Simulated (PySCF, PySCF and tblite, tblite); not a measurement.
# C₄H₁₀OSSi: a path driven as ring inversion, and NMR exchange, part 2 of 4

PySCF and tblite. Atoms count from 0.

### 14 Shieldings, saddle of leg 3: PBE0/pcSseg-1

The job: settings as JSON, then the geometry in Å.

```
{"job": {"kind": "nmr", "xc": "PBE0", "basis": "pcSseg-1", "pop": false}, "charge": 0, "multiplicity": 1}
O      2.139203    -1.796023    -1.321159
S      1.383489    -1.411870    -0.126500
C     -0.385567    -1.317401    -0.670562
C     -1.238072    -0.809100     0.478160
C     -1.377464     0.711702     0.450341
Si     0.279201     1.625967     0.196700
C      1.730871     0.398551     0.095060
H     -0.636641    -2.342709    -0.943487
H     -0.449975    -0.692086    -1.559101
H     -0.775442    -1.124307     1.417921
H     -2.231140    -1.265159     0.438354
H     -2.058620     0.981252    -0.358860
H     -1.857971     1.042579     1.371360
H      0.532326     2.528350     1.325630
H      0.225747     2.384416    -1.059463
H      2.332051     0.442355     1.001928
H      2.388003     0.643481    -0.736322
```

The log of the run:

```text
coarse grid: 14880 points
cycle   1  E = -920.4967521297  dE =  9.967e-01  |g| = 9.063e-01  |ddm| = 3.848e+00
cycle   2  E = -919.7390159986  dE =  7.577e-01  |g| = 2.091e+00  |ddm| = 4.022e+00
cycle   3  E = -920.6404988413  dE = -9.015e-01  |g| = 2.823e-01  |ddm| = 3.491e+00
cycle   4  E = -920.6572428158  dE = -1.674e-02  |g| = 1.199e-01  |ddm| = 4.087e-01
cycle   5  E = -920.6607612360  dE = -3.518e-03  |g| = 1.572e-02  |ddm| = 1.308e-01
cycle   6  E = -920.6608184830  dE = -5.725e-05  |g| = 4.218e-03  |ddm| = 2.345e-02
cycle   7  E = -920.6608229922  dE = -4.509e-06  |g| = 1.327e-03  |ddm| = 7.392e-03
final grid: 133432 points
cycle   8  E = -920.7150975119  dE = -2.199e-05  |g| = 1.163e-02  |ddm| = 2.817e-02
cycle   9  E = -920.7150364148  dE =  6.110e-05  |g| = 2.033e-02  |ddm| = 3.250e-02
cycle  10  E = -920.7151270058  dE = -9.059e-05  |g| = 2.890e-03  |ddm| = 2.356e-02
cycle  11  E = -920.7151286361  dE = -1.630e-06  |g| = 2.704e-04  |ddm| = 2.636e-03
cycle  12  E = -920.7151286545  dE = -1.842e-08  |g| = 7.123e-05  |ddm| = 4.457e-04
cycle  13  E = -920.7151286556  dE = -1.144e-09  |g| = 2.534e-05  |ddm| = 1.030e-04
cycle  14  E = -920.7151286558  dE = -1.373e-10  |g| = 7.818e-06  |ddm| = 2.913e-05
converged SCF energy = -920.7151286558

GIAO shielding tensors (ppm)
atom      isotropic    diamagn.    paramagn.     s11        s22        s33       span
  0 O      229.711     394.522    -164.811     33.881    231.616    423.638    389.757
  1 S      160.801    1051.390    -890.589    -18.398     51.102    449.699    468.097
  2 C      126.741     254.402    -127.662     99.817    124.850    155.555     55.738
  3 C      168.035     248.490     -80.455    158.393    169.504    176.209     17.816
  4 C      178.396     251.374     -72.978    162.596    177.563    195.030     32.434
  5 Si     401.459     878.895    -477.436    364.986    405.424    433.968     68.982
  6 C      146.360     257.545    -111.185     90.085    147.063    201.934    111.849
  7 H       28.753      31.032      -2.278     25.148     27.632     33.480      8.332
  8 H       29.383      32.441      -3.058     26.965     28.944     32.241      5.276
  9 H       30.691      30.804      -0.113     26.945     29.326     35.800      8.855
 10 H       29.602      29.717      -0.115     23.441     27.902     37.464     14.023
 11 H       30.545      30.567      -0.021     26.079     28.234     37.323     11.245
 12 H       30.730      29.810       0.920     25.564     28.098     38.528     12.964
 13 H       27.461      28.338      -0.877     23.651     25.405     33.327      9.677
 14 H       27.128      28.710      -1.582     23.650     25.035     32.700      9.050
 15 H       28.609      30.387      -1.778     25.225     27.455     33.146      7.921
 16 H       29.769      30.902      -1.133     26.154     28.316     34.838      8.685
```

It took 12 s on 1 thread of AMD EPYC 9R45, shared host; peak memory 0.85 GiB.

Key values: HOMO -6.48 eV, LUMO 0.17 eV; dipole 3.97 D.

### 15 Shieldings, end: PBE0/pcSseg-1

The job: settings as JSON, then the geometry in Å.

```
{"job": {"kind": "nmr", "xc": "PBE0", "basis": "pcSseg-1", "pop": false}, "charge": 0, "multiplicity": 1}
O      2.261120    -1.987154    -0.762239
S      1.424828    -1.216990     0.162889
C     -0.305963    -1.418167    -0.473965
C     -1.318280    -0.725002     0.418715
C     -1.352234     0.788494     0.202013
Si     0.328720     1.603612     0.559323
C      1.616959     0.544240    -0.340554
H     -0.462619    -2.497317    -0.482044
H     -0.337539    -1.054409    -1.500133
H     -1.076131    -0.944752     1.461607
H     -2.311064    -1.140404     0.219995
H     -1.655936     0.987947    -0.827995
H     -2.126815     1.219863     0.836699
H      0.610250     1.567764     1.998918
H      0.368044     2.972757     0.038614
H      2.635207     0.817922    -0.073780
H      1.537948     0.578926    -1.424576
```

The log of the run:

```text
coarse grid: 14880 points
cycle   1  E = -920.5032287442  dE =  1.013e+00  |g| = 9.075e-01  |ddm| = 3.847e+00
cycle   2  E = -919.7694626967  dE =  7.338e-01  |g| = 2.067e+00  |ddm| = 4.132e+00
cycle   3  E = -920.6486961735  dE = -8.792e-01  |g| = 2.786e-01  |ddm| = 3.583e+00
cycle   4  E = -920.6649028347  dE = -1.621e-02  |g| = 1.183e-01  |ddm| = 4.043e-01
cycle   5  E = -920.6683291544  dE = -3.426e-03  |g| = 1.575e-02  |ddm| = 1.351e-01
cycle   6  E = -920.6683892972  dE = -6.014e-05  |g| = 4.049e-03  |ddm| = 2.450e-02
cycle   7  E = -920.6683933252  dE = -4.028e-06  |g| = 1.423e-03  |ddm| = 7.287e-03
final grid: 133432 points
cycle   8  E = -920.7233669351  dE = -2.528e-05  |g| = 1.160e-02  |ddm| = 2.844e-02
cycle   9  E = -920.7233079430  dE =  5.899e-05  |g| = 2.006e-02  |ddm| = 3.218e-02
cycle  10  E = -920.7233964083  dE = -8.847e-05  |g| = 2.948e-03  |ddm| = 2.353e-02
cycle  11  E = -920.7233981038  dE = -1.695e-06  |g| = 3.025e-04  |ddm| = 2.791e-03
cycle  12  E = -920.7233981264  dE = -2.255e-08  |g| = 7.090e-05  |ddm| = 4.825e-04
cycle  13  E = -920.7233981275  dE = -1.145e-09  |g| = 2.470e-05  |ddm| = 1.081e-04
cycle  14  E = -920.7233981276  dE = -1.319e-10  |g| = 7.827e-06  |ddm| = 2.899e-05
converged SCF energy = -920.7233981276

GIAO shielding tensors (ppm)
atom      isotropic    diamagn.    paramagn.     s11        s22        s33       span
  0 O      239.098     394.565    -155.468     33.673    255.555    428.066    394.394
  1 S      168.168    1051.947    -883.779    -13.120     59.195    458.428    471.548
  2 C      121.674     253.346    -131.672     92.783    116.123    156.115     63.331
  3 C      164.283     248.411     -84.128    153.878    166.407    172.565     18.687
  4 C      175.627     251.594     -75.966    159.087    181.300    186.496     27.409
  5 Si     399.974     879.402    -479.428    367.788    393.844    438.292     70.504
  6 C      139.382     258.193    -118.812    104.260    129.085    184.800     80.540
  7 H       28.682      31.011      -2.328     24.995     27.876     33.177      8.182
  8 H       29.300      32.510      -3.210     27.179     28.394     32.327      5.147
  9 H       30.135      30.530      -0.395     26.774     28.399     35.232      8.459
 10 H       29.459      29.580      -0.121     23.204     27.962     37.211     14.007
 11 H       31.065      31.138      -0.072     27.208     28.610     37.379     10.171
 12 H       30.886      29.576       1.311     26.031     28.041     38.587     12.556
 13 H       27.570      28.413      -0.843     24.341     25.449     32.918      8.577
 14 H       27.340      28.280      -0.940     23.825     24.780     33.416      9.591
 15 H       29.051      30.227      -1.176     25.782     27.247     34.123      8.341
 16 H       29.466      32.181      -2.715     26.891     27.916     33.590      6.699
```

Run time: 12 s. Hardware: 1 thread of AMD EPYC 9R45, shared host; peak memory 0.85 GiB.

In short: HOMO -6.55 eV, LUMO 0.34 eV; dipole 4.06 D.

### 16 Single-point energy, minimum 1: PBE0/pcSseg-1

The job: settings as JSON, then the geometry in Å.

```
{"job": {"kind": "sp", "xc": "PBE0", "basis": "pcSseg-1", "pop": false}, "charge": 0, "multiplicity": 1}
O      0.240635    -0.532479    -2.270074
S      0.984137    -1.139547    -1.164825
C     -0.249492    -1.518350     0.173834
C     -1.457248    -0.592820     0.155475
C     -1.111031     0.889843    -0.028577
Si     0.592389     1.369209     0.650887
C      1.822777     0.232235    -0.256790
H      0.302423    -1.458872     1.109900
H     -0.560540    -2.551568     0.015679
H     -1.999053    -0.732225     1.095285
H     -2.118663    -0.904203    -0.655912
H     -1.099019     1.107752    -1.098148
H     -1.904099     1.499677     0.403904
H      0.696344     1.102871     2.094039
H      0.899461     2.769908     0.357773
H      2.525028    -0.264257     0.408489
H      2.397439     0.762214    -1.012431
```

The log of the run:

```text
coarse grid: 14880 points
cycle   1  E = -920.5009719915  dE =  1.019e+00  |g| = 9.035e-01  |ddm| = 3.858e+00
cycle   2  E = -919.7794925633  dE =  7.215e-01  |g| = 2.056e+00  |ddm| = 3.923e+00
cycle   3  E = -920.6480204608  dE = -8.685e-01  |g| = 2.570e-01  |ddm| = 3.395e+00
cycle   4  E = -920.6613008882  dE = -1.328e-02  |g| = 1.176e-01  |ddm| = 3.739e-01
cycle   5  E = -920.6646538380  dE = -3.353e-03  |g| = 1.707e-02  |ddm| = 1.298e-01
cycle   6  E = -920.6647221939  dE = -6.836e-05  |g| = 3.663e-03  |ddm| = 2.408e-02
cycle   7  E = -920.6647254404  dE = -3.247e-06  |g| = 1.125e-03  |ddm| = 5.446e-03
final grid: 133432 points
cycle   8  E = -920.7196230876  dE = -2.745e-05  |g| = 1.112e-02  |ddm| = 3.152e-02
cycle   9  E = -920.7195722741  dE =  5.081e-05  |g| = 1.889e-02  |ddm| = 2.965e-02
cycle  10  E = -920.7196499470  dE = -7.767e-05  |g| = 2.732e-03  |ddm| = 2.114e-02
cycle  11  E = -920.7196514330  dE = -1.486e-06  |g| = 2.794e-04  |ddm| = 2.653e-03
cycle  12  E = -920.7196514512  dE = -1.819e-08  |g| = 8.591e-05  |ddm| = 4.333e-04
cycle  13  E = -920.7196514529  dE = -1.714e-09  |g| = 2.370e-05  |ddm| = 1.232e-04
cycle  14  E = -920.7196514531  dE = -1.203e-10  |g| = 6.910e-06  |ddm| = 2.901e-05
converged SCF energy = -920.7196514531
```

It took 6.1 s on 1 thread of AMD EPYC 9R45, shared host; peak memory 0.66 GiB.

This run: HOMO -6.44 eV, LUMO 0.30 eV; dipole 3.17 D.

Single-point energy, saddle of leg 2: PBE0/pcSseg-1:

The job: settings as JSON, then the geometry in Å.

```
{"job": {"kind": "sp", "xc": "PBE0", "basis": "pcSseg-1", "pop": false}, "charge": 0, "multiplicity": 1}
O      0.454920    -0.232367    -2.296508
S      1.059337    -1.011859    -1.214958
C     -0.291220    -1.602045    -0.077953
C     -1.364409    -0.610378     0.383790
C     -1.140415     0.839160    -0.054934
Si     0.547246     1.508103     0.491868
C      1.812950     0.191771    -0.046456
H      0.263058    -2.018642     0.761663
H     -0.741903    -2.428942    -0.626814
H     -1.424872    -0.640586     1.475270
H     -2.332085    -0.940249    -0.002312
H     -1.211870     0.893516    -1.141157
H     -1.951961     1.446988     0.346968
H      0.609389     1.599522     1.958526
H      0.849800     2.788766    -0.145740
H      2.207135    -0.405080     0.771554
H      2.654900     0.622322    -0.582809
```

The log of the run:

```text
coarse grid: 14880 points
cycle   1  E = -920.4995894211  dE =  1.011e+00  |g| = 9.027e-01  |ddm| = 3.849e+00
cycle   2  E = -919.8055385293  dE =  6.941e-01  |g| = 2.028e+00  |ddm| = 3.777e+00
cycle   3  E = -920.6464699183  dE = -8.409e-01  |g| = 2.555e-01  |ddm| = 3.249e+00
cycle   4  E = -920.6596465235  dE = -1.318e-02  |g| = 1.152e-01  |ddm| = 3.597e-01
cycle   5  E = -920.6628749420  dE = -3.228e-03  |g| = 1.708e-02  |ddm| = 1.254e-01
cycle   6  E = -920.6629430707  dE = -6.813e-05  |g| = 3.799e-03  |ddm| = 2.362e-02
cycle   7  E = -920.6629464833  dE = -3.413e-06  |g| = 1.203e-03  |ddm| = 5.402e-03
final grid: 133432 points
cycle   8  E = -920.7176020432  dE = -2.091e-05  |g| = 1.123e-02  |ddm| = 2.760e-02
cycle   9  E = -920.7175498826  dE =  5.216e-05  |g| = 1.907e-02  |ddm| = 2.857e-02
cycle  10  E = -920.7176293854  dE = -7.950e-05  |g| = 2.725e-03  |ddm| = 2.050e-02
cycle  11  E = -920.7176308585  dE = -1.473e-06  |g| = 2.645e-04  |ddm| = 2.613e-03
cycle  12  E = -920.7176308754  dE = -1.697e-08  |g| = 7.802e-05  |ddm| = 4.071e-04
cycle  13  E = -920.7176308768  dE = -1.379e-09  |g| = 2.351e-05  |ddm| = 1.065e-04
cycle  14  E = -920.7176308769  dE = -1.169e-10  |g| = 6.962e-06  |ddm| = 2.543e-05
converged SCF energy = -920.7176308769
```

Wall time 6.1 s (1 thread of AMD EPYC 9R45, shared host); peak memory 0.65 GiB.

Key values: HOMO -6.43 eV, LUMO 0.34 eV; dipole 3.34 D.

### 17 Single-point energy, minimum 2: PBE0/pcSseg-1

The job: settings as JSON, then the geometry in Å.

```
{"job": {"kind": "sp", "xc": "PBE0", "basis": "pcSseg-1", "pop": false}, "charge": 0, "multiplicity": 1}
O      0.806916     0.018846    -2.154652
S      1.213775    -0.934272    -1.111219
C     -0.365109    -1.594590    -0.379627
C     -1.134046    -0.682373     0.562300
C     -1.213809     0.755549     0.045377
Si     0.484142     1.607026     0.181038
C      1.707322     0.146408     0.271950
H     -0.087069    -2.527464     0.110973
H     -0.962900    -1.825577    -1.261963
H     -0.674851    -0.692081     1.554183
H     -2.142556    -1.094450     0.673781
H     -1.552404     0.741708    -0.990329
H     -1.965045     1.300696     0.616864
H      0.598831     2.303443     1.472966
H      0.791215     2.505744    -0.921647
H      1.696487    -0.426746     1.193511
H      2.731373     0.448624     0.070185
```

The log of the run:

```text
coarse grid: 14880 points
cycle   1  E = -920.5011907968  dE =  1.043e+00  |g| = 9.055e-01  |ddm| = 3.840e+00
cycle   2  E = -919.8199981459  dE =  6.812e-01  |g| = 2.015e+00  |ddm| = 3.740e+00
cycle   3  E = -920.6496205668  dE = -8.296e-01  |g| = 2.519e-01  |ddm| = 3.183e+00
cycle   4  E = -920.6623307423  dE = -1.271e-02  |g| = 1.141e-01  |ddm| = 3.533e-01
cycle   5  E = -920.6655061903  dE = -3.175e-03  |g| = 1.719e-02  |ddm| = 1.227e-01
cycle   6  E = -920.6655755301  dE = -6.934e-05  |g| = 3.671e-03  |ddm| = 2.403e-02
cycle   7  E = -920.6655787136  dE = -3.184e-06  |g| = 1.070e-03  |ddm| = 4.932e-03
final grid: 133432 points
cycle   8  E = -920.7212748019  dE = -4.466e-05  |g| = 1.165e-02  |ddm| = 3.545e-02
cycle   9  E = -920.7212230094  dE =  5.179e-05  |g| = 1.926e-02  |ddm| = 2.916e-02
cycle  10  E = -920.7213044287  dE = -8.142e-05  |g| = 2.896e-03  |ddm| = 2.085e-02
cycle  11  E = -920.7213060770  dE = -1.648e-06  |g| = 3.658e-04  |ddm| = 2.898e-03
cycle  12  E = -920.7213061082  dE = -3.121e-08  |g| = 9.728e-05  |ddm| = 5.261e-04
cycle  13  E = -920.7213061104  dE = -2.170e-09  |g| = 2.878e-05  |ddm| = 1.296e-04
cycle  14  E = -920.7213061105  dE = -1.862e-10  |g| = 7.309e-06  |ddm| = 3.306e-05
converged SCF energy = -920.7213061105
```

It took 6 s on 1 thread of AMD EPYC 9R45, shared host; peak memory 0.65 GiB.

This run: HOMO -6.52 eV, LUMO 0.60 eV; dipole 3.49 D.

**Single-point energy, minimum 3: PBE0/pcSseg-1**

The job: settings as JSON, then the geometry in Å.

```
{"job": {"kind": "sp", "xc": "PBE0", "basis": "pcSseg-1", "pop": false}, "charge": 0, "multiplicity": 1}
O      1.732139    -0.712313    -2.031897
S      1.449737    -1.198356    -0.678851
C     -0.411092    -1.389159    -0.634343
C     -1.126051    -0.783190     0.558926
C     -1.292523     0.731227     0.418764
Si     0.358269     1.591808    -0.006610
C      1.647725     0.268631     0.417267
H     -0.563530    -2.468778    -0.670828
H     -0.760494    -0.955189    -1.570459
H     -0.579967    -1.021578     1.474265
H     -2.113213    -1.248096     0.647826
H     -2.029743     0.932365    -0.359929
H     -1.711119     1.128967     1.343753
H      0.590307     2.771200     0.834518
H      0.444504     1.934686    -1.424217
H      1.588414    -0.094810     1.439799
H      2.665725     0.604159     0.236699
```

The log of the run:

```text
coarse grid: 14880 points
cycle   1  E = -920.4944628327  dE =  1.011e+00  |g| = 9.108e-01  |ddm| = 3.843e+00
cycle   2  E = -919.7651019918  dE =  7.294e-01  |g| = 2.066e+00  |ddm| = 3.878e+00
cycle   3  E = -920.6417233073  dE = -8.766e-01  |g| = 2.744e-01  |ddm| = 3.328e+00
cycle   4  E = -920.6572835667  dE = -1.556e-02  |g| = 1.194e-01  |ddm| = 3.882e-01
cycle   5  E = -920.6607811841  dE = -3.498e-03  |g| = 1.682e-02  |ddm| = 1.285e-01
cycle   6  E = -920.6608479508  dE = -6.677e-05  |g| = 4.041e-03  |ddm| = 2.436e-02
cycle   7  E = -920.6608520022  dE = -4.051e-06  |g| = 1.142e-03  |ddm| = 6.322e-03
final grid: 133432 points
cycle   8  E = -920.7164376658  dE = -4.008e-05  |g| = 1.169e-02  |ddm| = 3.394e-02
cycle   9  E = -920.7163805890  dE =  5.708e-05  |g| = 1.983e-02  |ddm| = 3.034e-02
cycle  10  E = -920.7164677689  dE = -8.718e-05  |g| = 2.923e-03  |ddm| = 2.210e-02
cycle  11  E = -920.7164694294  dE = -1.661e-06  |g| = 3.491e-04  |ddm| = 2.853e-03
cycle  12  E = -920.7164694586  dE = -2.915e-08  |g| = 8.483e-05  |ddm| = 4.894e-04
cycle  13  E = -920.7164694602  dE = -1.643e-09  |g| = 2.746e-05  |ddm| = 1.203e-04
cycle  14  E = -920.7164694604  dE = -1.589e-10  |g| = 7.319e-06  |ddm| = 3.142e-05
converged SCF energy = -920.7164694604
```

Wall time 6 s (1 thread of AMD EPYC 9R45, shared host); peak memory 0.65 GiB.

In short: HOMO -6.39 eV, LUMO 0.58 eV; dipole 4.04 D.

### 18 Single-point energy, saddle of leg 4: PBE0/pcSseg-1

The job: settings as JSON, then the geometry in Å.

```
{"job": {"kind": "sp", "xc": "PBE0", "basis": "pcSseg-1", "pop": false}, "charge": 0, "multiplicity": 1}
O      2.130010    -1.804552    -1.323778
S      1.374729    -1.420437    -0.128900
C     -0.392642    -1.312759    -0.675858
C     -1.244359    -0.802567     0.472588
C     -1.373892     0.719132     0.449012
Si     0.289447     1.623417     0.203720
C      1.733233     0.386848     0.100507
H     -0.649731    -2.335532    -0.952565
H     -0.451171    -0.684270    -1.562529
H     -0.785866    -1.123598     1.412372
H     -2.240245    -1.252081     0.429176
H     -2.050530     0.995422    -0.361618
H     -1.855353     1.050303     1.369352
H      0.545572     2.519056     1.337269
H      0.244323     2.387697    -1.049166
H      2.332652     0.423224     1.008870
H      2.393823     0.630697    -0.728451
```

The log of the run:

```text
coarse grid: 14880 points
cycle   1  E = -920.4967403702  dE =  9.970e-01  |g| = 9.064e-01  |ddm| = 3.848e+00
cycle   2  E = -919.7393606450  dE =  7.574e-01  |g| = 2.091e+00  |ddm| = 4.020e+00
cycle   3  E = -920.6404956968  dE = -9.011e-01  |g| = 2.823e-01  |ddm| = 3.490e+00
cycle   4  E = -920.6572386394  dE = -1.674e-02  |g| = 1.199e-01  |ddm| = 4.086e-01
cycle   5  E = -920.6607549473  dE = -3.516e-03  |g| = 1.572e-02  |ddm| = 1.307e-01
cycle   6  E = -920.6608122026  dE = -5.726e-05  |g| = 4.217e-03  |ddm| = 2.345e-02
cycle   7  E = -920.6608167104  dE = -4.508e-06  |g| = 1.327e-03  |ddm| = 7.389e-03
final grid: 133432 points
cycle   8  E = -920.7150906913  dE = -2.187e-05  |g| = 1.165e-02  |ddm| = 2.805e-02
cycle   9  E = -920.7150294939  dE =  6.120e-05  |g| = 2.035e-02  |ddm| = 3.254e-02
cycle  10  E = -920.7151202898  dE = -9.080e-05  |g| = 2.897e-03  |ddm| = 2.358e-02
cycle  11  E = -920.7151219284  dE = -1.639e-06  |g| = 2.705e-04  |ddm| = 2.643e-03
cycle  12  E = -920.7151219468  dE = -1.841e-08  |g| = 7.109e-05  |ddm| = 4.450e-04
cycle  13  E = -920.7151219479  dE = -1.136e-09  |g| = 2.539e-05  |ddm| = 1.027e-04
cycle  14  E = -920.7151219481  dE = -1.426e-10  |g| = 7.808e-06  |ddm| = 2.916e-05
converged SCF energy = -920.7151219481
```

It took 5.9 s on 1 thread of AMD EPYC 9R45, shared host; peak memory 0.65 GiB.

This run: HOMO -6.48 eV, LUMO 0.17 eV; dipole 3.97 D.

(Continued in part 3 of 4.)
